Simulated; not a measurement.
# Ta3P: candidate structures, part 2 of 4

Aim: relax 2 candidate structures of Ta3P by the same steps and rank them by energy.

DFT PBE, scalar-relativistic, plane waves, PAW.

## 4. Variant: mp_grid.grid [8, 8, 8], hubbard.sites [{species: Ta, l: d, u_eff: 1.0}], hubbard.double_counting fll

Input file input.yaml:

```yaml
crystal:
  lattice:
    - [-1.962663036, 1.962663036, 4.3841304182]
    - [1.962663036, -1.962663036, 4.3841304182]
    - [1.962663036, 1.962663036, -4.3841304182]
  atoms:
    - { symbol: Ta, position: [0.5, 0.5, 0.0] }
    - { symbol: Ta, position: [0.25, 0.75, 0.5] }
    - { symbol: Ta, position: [0.75, 0.25, 0.5] }
    - { symbol: P, position: [0.0, 0.0, 0.0] }
basis:
  ecutwfc: 420
kpoints:
  mp_grid: { grid: [8, 8, 8] }
hamiltonian:
  xc: pbe
  hubbard: { sites: [{ species: Ta, l: d, u_eff: 1.0 }], double_counting: fll }
scf:
  occupations: { method: gaussian, width: 0.1 }
output:
  forces: true
  eigenvalues: true
  stress: true
relax:
  adjacent_minimum: "off"
  f_tol: 0.01
  max_steps: 80
  cell: { stress_tol: 0.05 }
```

Run with:

```sh
$ dft run input.yaml --threads 1 --pin off --max-ram 2560MiB --backend cpu --events-out ev --progress --plain --runs-dir out
```

The log of the run:

```text
Warning: RAYON_NUM_THREADS=1 ignored (pool sized by the plan → 1); use --threads N
The last accepted step is kept in <dir> (removed where the run ends without a failure and the disk answers)
Ta: projections on atomic orbitals take those of the free atom [Kr 4d10 4f14] 5s2 5p6 5d3 6s2, of charge +0.00 (hamiltonian.pseudopotentials.projection_atoms); the dataset's partial waves leave at most 6.0e-5 of an orbital's norm unspanned inside its sphere
P: projections on atomic orbitals take those of the free atom [Ne] 3s2 3p3, of charge +0.00 (hamiltonian.pseudopotentials.projection_atoms); the dataset's partial waves leave at most 1.0e-7 of an orbital's norm unspanned inside its sphere
Engine: dft, aarch64-unknown-linux-gnu
Pseudopotentials: kind: paw
Pseudopotential: Ta, paw, valence charge 13, recommended cutoff 420 eV (normal), Ta.paw
Pseudopotential: P, paw, valence charge 5, recommended cutoff 420 eV (normal), P.paw
Functional definition: PBE
  parameter kappa = 0.804
  parameter beta = 0.06672455060314922
  exchange = pbe_x(kappa = kappa, mu = beta*pi^2/3)
  correlation = pbe_c(beta = beta)
Crystal: 4 atoms, lattice volume = 67.551 Å³
Basis set: ecut = 420 eV, 1339 PW (Γ), exchange–correlation on 72×72×72 points (8 copies of the dense FFT grid, shifted against one another)
Bands: 27, of which v1, the nominal top of the filled ones, is band 22 counted from 1 (21 counted from 0)
Symmetry: 16 space group operations
Space group: I4/mmm (ITA 139), of the structure as read, at distance tolerance 4.1e-5 Å
k-points: 59 of 512
Non-local potential: Ta, projectors of the file, l = 0: 3, l = 1: 2, l = 2: 2, l = 3: 1
Non-local potential: P, projectors of the file, l = 0: 2, l = 1: 2, l = 2: 2
PAW form: soft (Blöchl's): semilocal exchange-correlation on the pseudo side does not see the compensation charge
PAW one-centre angular grid: Ta, 590 points (default); XC on 64 Gauss nodes
PAW one-centre angular grid: P, 110 points (default); XC on 64 Gauss nodes
Initial density: superposition of atomic densities (chi_scale 0.1, normalization cell, long waves of neutral atoms under a Hubbard term (reshape's long-wave potential 0.00 eV rms, cloud 2.77 Å wide))
Initial wavefunctions: pseudopotential atomic-orbital guess
Functional: x = pbe(κ = 0.804, μ = 0.2195149727645171), c = pbe(β = 0.06672455060314922)
SCF iter   1: F=—  HF=-30549.618109 eV  |F-HF|=—  |Δ(HF+E_count)|=         —  Δρ=5.44e-2  dr2=3.39e0  ethr=3.10e-3  ⟨swp⟩=5.2  Hψ=6713  notcnv=0
preconditioner: auto → Kerker (q_TF=auto, 2.540 Å⁻¹)  [metal: Δε(μ)=0.066 eV  Ē_g=5.479 eV  σ=0.100 eV  W_gap=0.33  n_scr=14 (ndim 8)  ℏωp=20.2 eV  f_vac=0.000  D(μ)=2.06/eV (n_scr^D=14)]
SCF iter   2: F=—  HF=-30549.333048 eV  |F-HF|=—  |Δ(HF+E_count)|=   2.85e-1  Δρ=3.29e-2  dr2=1.17e0  ethr=3.10e-3  ⟨swp⟩=2.0  Hψ=2330  notcnv=0  defer=27
SCF iter   3: F=—  HF=-30549.102086 eV  |F-HF|=—  |Δ(HF+E_count)|=   2.31e-1  Δρ=5.29e-3  dr2=2.67e-2  ethr=2.66e-3  ⟨swp⟩=2.1  Hψ=2422  notcnv=0  defer=31
SCF iter   4: F=—  HF=-30549.096679 eV  |F-HF|=—  |Δ(HF+E_count)|=   5.41e-3  Δρ=1.71e-3  dr2=1.88e-3  ethr=6.07e-5  ⟨swp⟩=2.3  Hψ=2511  notcnv=0  defer=23
SCF iter   5: F=—  HF=-30549.096507 eV  |F-HF|=—  |Δ(HF+E_count)|=   1.72e-4  Δρ=3.25e-4  dr2=8.59e-5  ethr=4.28e-6  ⟨swp⟩=2.2  Hψ=2166  notcnv=0  defer=23
SCF iter   6: F=—  HF=-30549.096496 eV  |F-HF|=—  |Δ(HF+E_count)|=   1.10e-5  Δρ=7.41e-5  dr2=4.09e-6  ethr=1.95e-7  ⟨swp⟩=2.1  Hψ=2083  notcnv=0  defer=24
SCF iter   7: F=—  HF=-30549.096496 eV  |F-HF|=—  |Δ(HF+E_count)|=   7.64e-7  Δρ=1.31e-5  dr2=1.53e-7  ethr=9.30e-9  ⟨swp⟩=2.1  Hψ=2161  notcnv=0  defer=24
SCF iter   8: F=-30549.096496 eV  HF=-30549.096496 eV  |F-HF|=7.39e-10  |Δ(HF+E_count)|=   1.23e-8  Δρ=2.13e-6  dr2=2.99e-9  ethr=2.27e-10  ⟨swp⟩=7.3  Hψ=6284  notcnv=0
SCF 1 converged in 8 iterations: F = -30549.096496 eV  dr2 = 2.99e-9
relax step   1: F+E_penalty+E_count = -30549.09649568 eV  Δ(F+E_penalty+E_count) = +0.000e0 eV  max|allowed force component| = 2.602e-18 eV/Å  Δτ_max = 0.0000 Å  P = -1.025 GPa  Ω = 67.551 Å³  (8 SCF iters, dr2 threshold 1.00e-7 eV, accepted)
Crystal: 4 atoms, lattice volume = 66.609 Å³
Basis set: ecut = 420 eV, 1331 PW (Γ), exchange–correlation on 72×72×72 points (8 copies of the dense FFT grid, shifted against one another)
Initial density: handed on by an earlier stage of this run
Initial wavefunctions: those handed on with the density
iter 1 solved again at ethr=1.27e-5 eV; its pass at ethr=3.10e-3 eV (dr2=5.60e-3 eV) is discarded
SCF iter   1: F=—  HF=-30549.103548 eV  |F-HF|=—  |Δ(HF+E_count)|=         —  Δρ=2.36e-3  dr2=5.88e-3  ethr=1.27e-5  ⟨swp⟩=2.1  Hψ=9419  notcnv=0
preconditioner: auto → Kerker (q_TF=auto, 2.546 Å⁻¹)  [metal: Δε(μ)=0.026 eV  Ē_g=5.637 eV  σ=0.100 eV  W_gap=0.14  n_scr=14 (ndim 8)  ℏωp=20.3 eV  f_vac=0.000  D(μ)=2.34/eV (n_scr^D=14)]
SCF iter   2: F=—  HF=-30549.103072 eV  |F-HF|=—  |Δ(HF+E_count)|=   4.76e-4  Δρ=1.21e-3  dr2=9.68e-4  ethr=1.27e-5  ⟨swp⟩=1.9  Hψ=1788  notcnv=0
SCF iter   3: F=—  HF=-30549.103020 eV  |F-HF|=—  |Δ(HF+E_count)|=   5.20e-5  Δρ=3.51e-4  dr2=7.74e-5  ethr=2.20e-6  ⟨swp⟩=1.8  Hψ=1738  notcnv=0
SCF iter   4: F=—  HF=-30549.103012 eV  |F-HF|=—  |Δ(HF+E_count)|=   7.27e-6  Δρ=6.51e-5  dr2=2.69e-6  ethr=1.76e-7  ⟨swp⟩=2.2  Hψ=2001  notcnv=0
SCF iter   5: F=-30549.103012 eV  HF=-30549.103012 eV  |F-HF|=2.09e-7  |Δ(HF+E_count)|=   2.44e-7  Δρ=1.32e-5  dr2=2.71e-7  ethr=9.09e-10  ⟨swp⟩=6.2  Hψ=6652  notcnv=0
SCF 2 converged in 5 iterations: F = -30549.103012 eV  dr2 = 2.71e-7
relax step   2: F+E_penalty+E_count = -30549.10301194 eV  Δ(F+E_penalty+E_count) = -6.516e-3 eV  max|allowed force component| = 8.674e-18 eV/Å  Δτ_max = 0.0000 Å  P = +1.456 GPa  Ω = 66.609 Å³  energy of the carried Pulay correction = +3.033e-4 eV  (5 SCF iters, dr2 threshold 4.00e-7 eV, accepted)
Crystal: 4 atoms, lattice volume = 67.343 Å³
iter 1 solved again at ethr=1.92e-6 eV; its pass at ethr=3.10e-3 eV (dr2=8.46e-4 eV) is discarded
SCF iter   1: F=—  HF=-30549.104564 eV  |F-HF|=—  |Δ(HF+E_count)|=         —  Δρ=7.07e-4  dr2=8.48e-4  ethr=1.92e-6  ⟨swp⟩=2.0  Hψ=8250  notcnv=0
preconditioner: auto → Kerker (q_TF=auto, 2.541 Å⁻¹)  [metal: Δε(μ)=0.064 eV  Ē_g=5.593 eV  σ=0.100 eV  W_gap=0.34  n_scr=14 (ndim 8)  ℏωp=20.2 eV  f_vac=0.000  D(μ)=2.26/eV (n_scr^D=14)]
SCF iter   2: F=—  HF=-30549.104456 eV  |F-HF|=—  |Δ(HF+E_count)|=   1.08e-4  Δρ=3.71e-4  dr2=2.26e-4  ethr=1.92e-6  ⟨swp⟩=1.9  Hψ=1686  notcnv=0
SCF iter   3: F=—  HF=-30549.104402 eV  |F-HF|=—  |Δ(HF+E_count)|=   5.48e-5  Δρ=7.59e-5  dr2=7.61e-6  ethr=5.14e-7  ⟨swp⟩=2.0  Hψ=2114  notcnv=0
SCF iter   4: F=—  HF=-30549.104400 eV  |F-HF|=—  |Δ(HF+E_count)|=   1.72e-6  Δρ=2.29e-5  dr2=4.70e-7  ethr=1.73e-8  ⟨swp⟩=2.0  Hψ=2133  notcnv=0
SCF iter   5: F=-30549.104400 eV  HF=-30549.104400 eV  |F-HF|=2.28e-8  |Δ(HF+E_count)|=   7.83e-8  Δρ=5.91e-6  dr2=3.40e-8  ethr=9.09e-10  ⟨swp⟩=5.2  Hψ=6037  notcnv=0
SCF 3 converged in 5 iterations: F = -30549.104400 eV  dr2 = 3.40e-8
relax step   3: F+E_penalty+E_count = -30549.10439987 eV  Δ(F+E_penalty+E_count) = -1.388e-3 eV  max|allowed force component| = 8.674e-19 eV/Å  Δτ_max = 0.0000 Å  P = -0.639 GPa  Ω = 67.343 Å³  energy of the carried Pulay correction = +5.342e-5 eV  (5 SCF iters, dr2 threshold 4.00e-7 eV, accepted)
Crystal: 4 atoms, lattice volume = 67.129 Å³
iter 1 solved again at ethr=4.76e-7 eV; its pass at ethr=3.10e-3 eV (dr2=2.09e-4 eV) is discarded
SCF iter   1: F=—  HF=-30549.105272 eV  |F-HF|=—  |Δ(HF+E_count)|=         —  Δρ=5.08e-4  dr2=2.42e-4  ethr=4.76e-7  ⟨swp⟩=3.1  Hψ=8786  notcnv=0
preconditioner: auto → Kerker (q_TF=auto, 2.543 Å⁻¹)  [metal: Δε(μ)=0.065 eV  Ē_g=5.599 eV  σ=0.100 eV  W_gap=0.34  n_scr=14 (ndim 8)  ℏωp=20.3 eV  f_vac=0.000  D(μ)=2.32/eV (n_scr^D=14)]
SCF iter   2: F=—  HF=-30549.105238 eV  |F-HF|=—  |Δ(HF+E_count)|=   3.47e-5  Δρ=2.74e-4  dr2=5.89e-5  ethr=4.76e-7  ⟨swp⟩=2.0  Hψ=1945  notcnv=0
SCF iter   3: F=—  HF=-30549.105226 eV  |F-HF|=—  |Δ(HF+E_count)|=   1.15e-5  Δρ=6.23e-5  dr2=2.68e-6  ethr=1.34e-7  ⟨swp⟩=2.0  Hψ=2087  notcnv=0
SCF iter   4: F=-30549.105226 eV  HF=-30549.105226 eV  |F-HF|=2.58e-8  |Δ(HF+E_count)|=   4.40e-7  Δρ=1.40e-5  dr2=1.09e-7  ethr=9.09e-10  ⟨swp⟩=6.1  Hψ=6427  notcnv=0
SCF 4 converged in 4 iterations: F = -30549.105226 eV  dr2 = 1.09e-7
relax step   4: F+E_penalty+E_count = -30549.10522582 eV  Δ(F+E_penalty+E_count) = -8.259e-4 eV  max|allowed force component| = 4.770e-18 eV/Å  Δτ_max = 0.0000 Å  P = -0.013 GPa  Ω = 67.129 Å³  energy of the carried Pulay correction = +1.286e-4 eV  (4 SCF iters, dr2 threshold 4.00e-7 eV, accepted)
Initial wavefunctions: pseudopotential atomic-orbital guess (no wavefunctions were taken with the density)
iter 1 solved again at ethr=3.46e-8 eV; its pass at ethr=3.10e-3 eV (dr2=1.52e-5 eV) is discarded
SCF iter   1: F=—  HF=-30549.105116 eV  |F-HF|=—  |Δ(HF+E_count)|=         —  Δρ=9.66e-5  dr2=2.63e-7  ethr=3.46e-8  ⟨swp⟩=3.1  Hψ=11335  notcnv=0
preconditioner: auto → Kerker (q_TF=auto, 2.543 Å⁻¹)  [metal: Δε(μ)=0.066 eV  Ē_g=5.601 eV  σ=0.100 eV  W_gap=0.34  n_scr=14 (ndim 8)  ℏωp=20.3 eV  f_vac=0.000  D(μ)=2.33/eV (n_scr^D=14)]
SCF iter   2: F=—  HF=-30549.105128 eV  |F-HF|=—  |Δ(HF+E_count)|=   1.18e-5  Δρ=4.94e-5  dr2=8.45e-8  ethr=5.97e-10  ⟨swp⟩=1.3  Hψ=1676  notcnv=0
SCF iter   3: F=—  HF=-30549.105131 eV  |F-HF|=—  |Δ(HF+E_count)|=   3.11e-6  Δρ=2.30e-6  dr2=3.20e-9  ethr=1.92e-10  ⟨swp⟩=1.5  Hψ=1788  notcnv=0
SCF iter   4: F=—  HF=-30549.105131 eV  |F-HF|=—  |Δ(HF+E_count)|=   1.04e-9  Δρ=1.30e-6  dr2=4.59e-10  ethr=7.27e-12  ⟨swp⟩=2.1  Hψ=1966  notcnv=0
SCF iter   5: F=-30549.105131 eV  HF=-30549.105131 eV  |F-HF|=3.64e-12  |Δ(HF+E_count)|=   1.52e-9  Δρ=7.84e-8  dr2=2.96e-12  ethr=1.00e-12  ⟨swp⟩=3.2  Hψ=6389  notcnv=0
SCF 5 converged in 5 iterations: F = -30549.105131 eV  dr2 = 2.96e-12
relax step   5: F+E_penalty+E_count = -30549.10513072 eV  Δ(F+E_penalty+E_count) = +9.510e-5 eV  max|allowed force component| = 2.602e-18 eV/Å  Δτ_max = 0.0000 Å  P = -0.015 GPa  Ω = 67.129 Å³  stress off target by 3.93e-2 GPa  SCF on the basis re-selected at this cell (its energy is not comparable with the rows above)  (5 SCF iters)
basis re-selected at this cell: Δ(F+E_penalty+E_count) = +9.510e-5 eV, ΔP = -0.002 GPa vs the last step (what re-selecting the basis moved, of the pressure what is left beyond the Pulay correction that the steps carried, after the strain that the cell walked since its last selection, with what the two solves' SCF thresholds leave and, on support functions, any second-order correction that the steps lacked; it is no measure of the basis error at this ecutwfc). This SCF's stress stands 3.93e-2 GPa from its target on what of the cell is left free (relax.cell.stress_tol is 5.00e-2 GPa) and its largest allowed force component is 2.60e-18 eV/Å (relax.f_tol is 1.00e-2 eV/Å): within both
SCF converged after 5 iterations
Free energy (F): -30549.105131 eV
Harris-Foulkes:  -30549.105131 eV  (|F-HF|=3.64e-12)
Internal energy: -30549.093493 eV  (E = F + TS)
E sigma→0 (E₀):  -30549.099312 eV
Entropy (-TS):   -0.011638 eV (-2.909 meV/atom)
Fermi energy:    18.146141 eV
--- Per-component energies (eV) ---
  E_band       = -302.011436
  E_kinetic    = 1172.399171
  E_local      = -1877.463846  (includes V_loc(G=0)·N_el)
  E_nonlocal   = 77.762546
  E_hartree    = 673.512450
  E_xc         = -718.609950
  E_vxc        = -675.367155  (∫ρ·V_xc dr)
  E_hubbard    = 3.517996  (on-site DFT+U / exact-exchange correction)
  E_vhub       = 0.795902  (the Hubbard potential's part of the band-sum identity)
  E_paw        = -25759.674073  (= ΣΔE_a)
  E_vpaw       = -347.163410  (= ΣTr[D̂ρ^β])
  E_aug_tail   = 0.000441  (compensation charges beyond the density's cutoff)
  E_ewald      = -4120.538228
  E_smearing   = -0.011638  (= −TS)
  E_closure    = 0.000000  (closes the sum)
  Σ components = -30549.105131   (vs F -30549.105131, Δ=0.00e0)
--- Forces (eV/Å), atoms counted from 1 ---
  atom   1  Ta     0.00000000     0.00000000    -0.00000000
  atom   2  Ta     0.00000000     0.00000000     0.00000000
  atom   3  Ta     0.00000000     0.00000000     0.00000000
  atom   4  P      0.00000000     0.00000000    -0.00000000
  max |Σ_I F_I| component: 3.47e-18 eV/Å
--- Stress (GPa, compression-positive) ---
       -0.039308       0.000000      -0.000000
        0.000000      -0.039308       0.000000
       -0.000000       0.000000       0.033547
  P = ⅓ Tr σ = -0.0150 GPa (-0.150 kbar)
--- Band table (eV; the first three rows and the last of 59) ---
  k-point 0: bands = ["-49.6735", "-49.5303", "-49.3876", "-16.5560", "-16.5238", "-16.5238", "-16.3375", "-16.3375", "-15.9658", "-15.6292", "-15.5153", "-15.5153", "5.4203", "12.5512", "12.9741", "14.3022", "14.3022", "15.0167", "16.0723", "16.3333", "17.3545", "17.6895", "17.6895", "19.1537", "19.9134", "20.4556", "20.4556"]
  k-point 1: bands = ["-49.6693", "-49.5224", "-49.3998", "-16.6103", "-16.4595", "-16.3804", "-16.3728", "-16.3442", "-15.9437", "-15.6951", "-15.6427", "-15.5022", "5.7082", "12.6403", "13.1634", "13.4843", "14.1452", "15.4462", "16.2033", "16.5862", "16.9511", "17.7917", "18.2987", "18.8480", "20.2389", "20.2843", "20.8860"]
  k-point 2: bands = ["-49.6606", "-49.5017", "-49.4292", "-16.6958", "-16.4705", "-16.3651", "-16.3359", "-16.1056", "-15.9954", "-15.9031", "-15.6890", "-15.4710", "6.3542", "11.6422", "13.4507", "13.9578", "14.3155", "15.5938", "15.9591", "16.4472", "17.4934", "17.7723", "18.5953", "19.4225", "19.4731", "20.4467", "21.1059"]
  k-point 58: bands = ["-49.6534", "-49.5505", "-49.3872", "-16.6479", "-16.6479", "-16.2455", "-16.1914", "-16.1914", "-15.9740", "-15.9582", "-15.5322", "-15.5322", "6.1776", "10.6955", "13.3779", "14.4879", "15.0543", "15.0543", "15.4105", "15.6569", "15.6569", "16.3631", "18.3050", "19.5749", "21.0035", "21.4925", "21.4925"]
Occupation matrices written to <dir>
--- Relaxed structure (4 steps of the walk, 4 accepted, 1 SCFs on fresh bases) ---
  F+E_penalty+E_count = -30549.10513072 eV   max|allowed force component| = 2.602e-18 eV/Å   (the final SCF, on the basis selected at the relaxed cell)
  cell:  # Å, volume = 67.1295 Å³
    - [-1.9452070447428977, 1.9452070447428977, 4.435284642691866]
    - [1.9452070447428977, -1.9452070447428977, 4.435284642691866]
    - [1.9452070447428977, 1.9452070447428977, -4.435284642691866]
  atoms:
    - { symbol: Ta, position: [0.5, 0.5, 3.9925671553049033e-35] }
    - { symbol: Ta, position: [0.25000000000000006, 0.7500000000000001, 0.5000000000000001] }
    - { symbol: Ta, position: [0.7500000000000001, 0.25000000000000006, 0.5000000000000001] }
    - { symbol: P, position: [1.7240219514130025e-35, 4.138900682799812e-35, 2.5682043651256547e-35] }
```

Wall time 33 s (1 thread of Arm Neoverse V2, shared host); peak memory 0.47 GiB.

```tsv
run	ending	energy change	pressure (GPa)	gap (eV)	force (eV/Å)	cycles	time
step 3	converged	0	0.0	0.00	0.00	-	2.2 min
variant	converged	+884.3 meV/atom (U changed: no physical gain or loss)	0.0	0.00	0.00	-	33 s
```

Changing the k-point mesh and Hubbard U moves the energy by +884.3 meV/atom, and the final volume goes from 66.79 to 67.13 Å³. The U term adds an energy of its own, so the shift says nothing about which run is better. Cost: 33 s against 2.2 min.

## 5. Candidate B: ReO3 type (Pm-3m, No. 221)

Symmetry: Pm-3m, No. 221, cubic system. The conventional cell has a = 4.396 Å, b = 4.396 Å, c = 4.396 Å, α = 90.00°, β = 90.00°, γ = 90.00°. Ta (site symmetry 4/mmm) has 2 P at 2.20 Å as nearest neighbours. P (site symmetry m-3m) is surrounded by 6 Ta at 2.20 Å.

```cif
data_structure
_symmetry_space_group_name_H-M 'Pm-3m'
_symmetry_Int_Tables_number 221
_cell_length_a 4.3963
_cell_length_b 4.3963
_cell_length_c 4.3963
_cell_angle_alpha 90.000
_cell_angle_beta 90.000
_cell_angle_gamma 90.000
_cell_volume 84.97
loop_
_atom_site_label
_atom_site_type_symbol
_atom_site_symmetry_multiplicity
_atom_site_Wyckoff_symbol
_atom_site_fract_x
_atom_site_fract_y
_atom_site_fract_z
_atom_site_occupancy
Ta1 Ta 3 d 0.50000 0.00000 0.00000 1
P1 P 1 a 0.00000 0.00000 0.00000 1
```

## 6. Probe: one point at the start (candidate B)

Input file input.yaml:

```yaml
crystal:
  lattice:
    - [4.3963332466, 0.0, 0.0]
    - [0.0, 4.3963332466, 0.0]
    - [0.0, 0.0, 4.3963332466]
  atoms:
    - { symbol: Ta, position: [0.5, 0.0, 0.0] }
    - { symbol: Ta, position: [0.0, 0.5, 0.0] }
    - { symbol: Ta, position: [0.0, 0.0, 0.5] }
    - { symbol: P, position: [0.0, 0.0, 0.0] }
basis:
  ecutwfc: 420
kpoints:
  mp_grid: { grid: [4, 4, 4] }
hamiltonian:
  xc: pbe
scf:
  occupations: { method: gaussian, width: 0.1 }
  lower_state_search: "off"
output:
  forces: true
  stress: true
  eigenvalues: true
```

Run with:

```sh
$ dft run input.yaml --threads 1 --pin off --max-ram 2560MiB --backend cpu --events-out ev --progress --plain --runs-dir out
```

The log of the run, cut to the lines that bear on the results:

```text
Warning: RAYON_NUM_THREADS=1 ignored (pool sized by the plan → 1); use --threads N
[...]
[... 4 set-up lines as earlier in the session ...]
[...]
Crystal: 4 atoms, lattice volume = 84.971 Å³
[...]
  atom   1  Ta     0.00000000    -0.00000000    -0.00000000
  atom   2  Ta     0.00000000     0.00000000    -0.00000000
  atom   3  Ta     0.00000000    -0.00000000     0.00000000
  atom   4  P     -0.00000000    -0.00000000    -0.00000000
[...]
--- Stress (GPa, compression-positive) ---
       25.112005      -0.000000       0.000000
       -0.000000      25.112005       0.000000
       -0.000000       0.000000      25.112005
  P = ⅓ Tr σ = 25.1120 GPa (251.120 kbar)
--- Band table (eV; the first three rows and the last of 10) ---
[... band rows left out ...]
[...]
```

Wall time 1.7 s (1 thread of Arm Neoverse V2, shared host); peak memory 0.3 GiB.

Read-out: pressure 25.1 GPa, largest force 0.00 eV/Å, gap on this mesh none (metal). Stress or forces are large, so a loose relaxation on a coarse mesh comes first.

(Continued in part 3 of 4.)
